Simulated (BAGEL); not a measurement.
**One shape, several levels: doublet [BGeH5]−**

Wanted: a comparison of 3 runs (UHF/STO-3G, ROHF/6-31G*, ROHF/aug-cc-pVDZ) of doublet [BGeH5]−. 

The calculation is run with BAGEL 1.2.2.

**1. The system as given**

[BGeH5]− has 7 atoms, charge -1, and is taken as a doublet. As SMILES of the parent species, `[BH2][GeH3]`. Geometry: relaxed at PBE0-D4/def2-TZVP. That shape belongs to the parent species and isn't relaxed for this state.

Bond lengths: B1–Ge2 2.057 Å, B1–H3 1.195 Å, B1–H4 1.194 Å, Ge2–H5 1.542 Å, Ge2–H6 1.542 Å, Ge2–H7 1.538 Å. Angles: B1–Ge2–H5 109.6°, B1–Ge2–H6 109.7°, B1–Ge2–H7 114.9°, Ge2–B1–H3 119.1°, Ge2–B1–H4 122.6°, H5–Ge2–H6 106.6°, H5–Ge2–H7 107.9°, H6–Ge2–H7 107.9°, H3–B1–H4 118.3°.

**2. The energy at UHF/STO-3G (density fitting with qzvpp-jkfit) (run 1)**

The input, input.json:

```json
{ "bagel": [

{
  "title": "molecule",
  "basis": "sto-3g",
  "df_basis": "qzvpp-jkfit",
  "angstrom": "true",
  "geometry": [
    { "atom": "B", "xyz": [    0.007500,   -1.219800,    0.268100 ] },
    { "atom": "Ge", "xyz": [    0.048900,    0.786100,   -0.183400 ] },
    { "atom": "H", "xyz": [   -1.044400,   -1.784600,    0.312800 ] },
    { "atom": "H", "xyz": [    0.997700,   -1.849300,    0.488600 ] },
    { "atom": "H", "xyz": [   -0.601100,    1.019700,   -1.562200 ] },
    { "atom": "H", "xyz": [   -0.799800,    1.566200,    0.840700 ] },
    { "atom": "H", "xyz": [    1.452500,    1.413700,   -0.210300 ] }
  ]
},
{ "title": "uhf", "charge": -1, "nopen": 1 },
{ "title": "print", "file": "orbitals.molden", "orbitals": "true" }

]}
```

Command:

```console
$ BAGEL_NUM_THREADS=1 BAGEL input.json > input.out
```

Log:

```text
* using 1 threads per process

  ===============================================================
  ===============================================================

  *** Geometry ***

  { "atom" : "B", "xyz" : [      0.014173,     -2.305088,      0.506636 ] },
  { "atom" : "Ge", "xyz" : [      0.092408,      1.485514,     -0.346576 ] },
  { "atom" : "H", "xyz" : [     -1.973630,     -3.372405,      0.591106 ] },
  { "atom" : "H", "xyz" : [      1.885380,     -3.494671,      0.923320 ] },
  { "atom" : "H", "xyz" : [     -1.135914,      1.926954,     -2.952130 ] },
  { "atom" : "H", "xyz" : [     -1.511403,      2.959689,      1.588693 ] },
  { "atom" : "H", "xyz" : [      2.744827,      2.671506,     -0.397409 ] },

  Number of auxiliary basis functions:      431

  Since a DF basis is specified, we compute 2- and 3-index integrals:
    o Being stored without compression. Storage requirement is 0.003 GB

  Number of basis functions:       28
  Number of electrons      :       42

    * METHOD: MOLECULE                             0.21

  *** Open-shell HF ***

  === Nuclear Repulsion ===
    94.8513675799

      * DIIS with orbital gradients will be used.

  === UHF iteration (sto-3g) ===
      0      -2078.79273780          0.01886503           0.04
      1      -2078.83284226          0.00416017           0.04
      2      -2078.83644144          0.00135356           0.04
      3      -2078.83724504          0.00024402           0.04
      4      -2078.83736910          0.00006629           0.04
      5      -2078.83740726          0.00000868           0.04
      6      -2078.83741427          0.00000281           0.04
      7      -2078.83741562          0.00000143           0.04
      8      -2078.83741595          0.00000050           0.04
      9      -2078.83741595          0.00000021           0.04
     10      -2078.83741596          0.00000005           0.04
     11      -2078.83741596          0.00000001           0.04
     12      -2078.83741596          0.00000000           0.04
    * SCF iteration converged.

    * S^2 (UHF) is 0.7664

    * Permanent dipole moment:
           (   -0.100773,    -2.237599,     0.498508) a.u.

    * METHOD: UHF                                  0.70

    * METHOD: PRINT                                0.01

  ===============================================================
```

It took 1.1 s on 1 thread of Arm Neoverse N1, shared host; peak memory 0.081 GiB.

**3. A single-point energy at ROHF/6-31G(d) (density fitting with qzvpp-jkfit, spherical functions) (run 2)**

The input, input.json:

```json
{ "bagel" : [

{
  "title" : "molecule",
  "basis" : "6-31gs.json",
  "df_basis" : "qzvpp-jkfit",
  "angstrom" : true,
  "geometry" : [
    { "atom" : "B", "xyz" : [    0.007500,   -1.219800,    0.268100 ] },
    { "atom" : "Ge", "xyz" : [    0.048900,    0.786100,   -0.183400 ] },
    { "atom" : "H", "xyz" : [   -1.044400,   -1.784600,    0.312800 ] },
    { "atom" : "H", "xyz" : [    0.997700,   -1.849300,    0.488600 ] },
    { "atom" : "H", "xyz" : [   -0.601100,    1.019700,   -1.562200 ] },
    { "atom" : "H", "xyz" : [   -0.799800,    1.566200,    0.840700 ] },
    { "atom" : "H", "xyz" : [    1.452500,    1.413700,   -0.210300 ] }
  ]
},
{
  "title" : "rohf",
  "charge" : -1,
  "nopen" : 1
},
{
  "title" : "print",
  "file" : "orbitals.molden",
  "orbitals" : true
}

]}
```

The basis set 6-31G* is read from a file made from the Basis Set Exchange's data (not shown).

Command:

```console
$ BAGEL_NUM_THREADS=1 BAGEL input.json > input.out
```

Log:

```text
* using 1 threads per process

  ===============================================================
  ===============================================================

  *** Geometry ***

  { "atom" : "B", "xyz" : [      0.014173,     -2.305088,      0.506636 ] },
  { "atom" : "Ge", "xyz" : [      0.092408,      1.485514,     -0.346576 ] },
  { "atom" : "H", "xyz" : [     -1.973630,     -3.372405,      0.591106 ] },
  { "atom" : "H", "xyz" : [      1.885380,     -3.494671,      0.923320 ] },
  { "atom" : "H", "xyz" : [     -1.135914,      1.926954,     -2.952130 ] },
  { "atom" : "H", "xyz" : [     -1.511403,      2.959689,      1.588693 ] },
  { "atom" : "H", "xyz" : [      2.744827,      2.671506,     -0.397409 ] },

  Number of auxiliary basis functions:      431

  Since a DF basis is specified, we compute 2- and 3-index integrals:
    o Being stored without compression. Storage requirement is 0.011 GB

  Number of basis functions:       56
  Number of electrons      :       42

    * METHOD: MOLECULE                             0.28

  *** Open-shell HF ***

  === Nuclear Repulsion ===
    94.8513675799

      * DIIS with orbital gradients will be used.

  === ROHF iteration (6-31gs.json) ===
      0      -2102.51818457          0.02730305           0.10
      1      -2102.58312073          0.00797460           0.09
      2      -2102.58987032          0.00273216           0.09
      3      -2102.59060157          0.00063731           0.09
      4      -2102.59066944          0.00018202           0.09
      5      -2102.59067769          0.00004514           0.09
      6      -2102.59067877          0.00001301           0.09
      7      -2102.59067920          0.00000487           0.09
      8      -2102.59067930          0.00000078           0.09
      9      -2102.59067934          0.00000029           0.09
     10      -2102.59067934          0.00000009           0.09
     11      -2102.59067934          0.00000003           0.09
     12      -2102.59067934          0.00000001           0.09
    * SCF iteration converged.

    * S^2 (ROHF) is 0.7500

    * Permanent dipole moment:
           (   -0.088356,    -1.809785,     0.402844) a.u.

    * METHOD: ROHF                                 1.47

    * METHOD: PRINT                                0.01

  ===============================================================
```

Run time: 1.9 s. Hardware: 1 thread of Arm Neoverse N1, shared host; peak memory 0.081 GiB.

**4. The energy at ROHF/aug-cc-pVDZ (density fitting with qzvpp-jkfit) (run 3)**

The input, input.json:

```json
{ "bagel": [

{
  "title": "molecule",
  "basis": "aug-cc-pvdz.json",
  "df_basis": "qzvpp-jkfit",
  "angstrom": true,
  "geometry": [
    { "atom": "B", "xyz": [       0.007500,      -1.219800,       0.268100 ] },
    { "atom": "Ge", "xyz": [       0.048900,       0.786100,      -0.183400 ] },
    { "atom": "H", "xyz": [      -1.044400,      -1.784600,       0.312800 ] },
    { "atom": "H", "xyz": [       0.997700,      -1.849300,       0.488600 ] },
    { "atom": "H", "xyz": [      -0.601100,       1.019700,      -1.562200 ] },
    { "atom": "H", "xyz": [      -0.799800,       1.566200,       0.840700 ] },
    { "atom": "H", "xyz": [       1.452500,       1.413700,      -0.210300 ] }
  ]
},

{ "title": "rohf", "charge": -1, "nopen": 1 },

{ "title": "print", "file": "orbitals.molden", "orbitals": true }

]}
```

The basis set aug-cc-pVDZ is read from a file made from the Basis Set Exchange's data (not shown).

Command:

```console
$ BAGEL_NUM_THREADS=1 BAGEL input.json > input.out
```

Log:

```text
* using 1 threads per process

  ===============================================================
  ===============================================================

  *** Geometry ***

  { "atom" : "B", "xyz" : [      0.014173,     -2.305088,      0.506636 ] },
  { "atom" : "Ge", "xyz" : [      0.092408,      1.485514,     -0.346576 ] },
  { "atom" : "H", "xyz" : [     -1.973630,     -3.372405,      0.591106 ] },
  { "atom" : "H", "xyz" : [      1.885380,     -3.494671,      0.923320 ] },
  { "atom" : "H", "xyz" : [     -1.135914,      1.926954,     -2.952130 ] },
  { "atom" : "H", "xyz" : [     -1.511403,      2.959689,      1.588693 ] },
  { "atom" : "H", "xyz" : [      2.744827,      2.671506,     -0.397409 ] },

  Number of auxiliary basis functions:      431

  Since a DF basis is specified, we compute 2- and 3-index integrals:
    o Being stored without compression. Storage requirement is 0.037 GB

  Number of basis functions:      104
  Number of electrons      :       42

    * METHOD: MOLECULE                             0.39

  *** Open-shell HF ***

  === Nuclear Repulsion ===
    94.8513675799

      * DIIS with orbital gradients will be used.

  === ROHF iteration (aug-cc-pvdz.json) ===
      0      -2102.56803736          0.04528815           0.21
      1      -2102.67271455          0.03803999           0.21
      2      -2102.76664762          0.02798924           0.22
      3      -2102.86977420          0.00590923           0.21
      4      -2102.87443586          0.00084602           0.21
      5      -2102.87461420          0.00020007           0.21
      6      -2102.87462891          0.00006089           0.21
      7      -2102.87463073          0.00002022           0.21
      8      -2102.87463099          0.00000763           0.21
      9      -2102.87463100          0.00000225           0.21
     10      -2102.87463098          0.00000060           0.22
     11      -2102.87463097          0.00000034           0.21
     12      -2102.87463097          0.00000023           0.21
     13      -2102.87463097          0.00000010           0.21
     14      -2102.87463097          0.00000002           0.21
     15      -2102.87463096          0.00000001           0.21
    * SCF iteration converged.

    * S^2 (ROHF) is 0.7500

    * Permanent dipole moment:
           (   -0.028140,    -2.078276,     0.470422) a.u.

    * METHOD: ROHF                                 3.73

    * METHOD: PRINT                                0.05

  ===============================================================
```

It took 4.5 s on 1 thread of Arm Neoverse N1, shared host; peak memory 0.13 GiB.

**5. All runs side by side**

```
run                                                                level   energy (Eh)   ⟨S²⟩  wall time
  1                        UHF/STO-3G (density fitting with qzvpp-jkfit)  -2078.837416  0.766      1.1 s
  2  ROHF/6-31G* (density fitting with qzvpp-jkfit, spherical functions)  -2102.590679  0.750      1.9 s
  3                  ROHF/aug-cc-pVDZ (density fitting with qzvpp-jkfit)  -2102.874631  0.750      4.5 s
```

**6. What came out**

| quantity | value |
| --- | --- |
| run 3: total energy | -2102.87463 Eh |
| run 3: ⟨S²⟩ | 0.750 |

What this shows: In run 1 the basis is minimal, so dipoles, gaps and forces are rough. All runs together took 7.5 s, the longest 4.5 s.
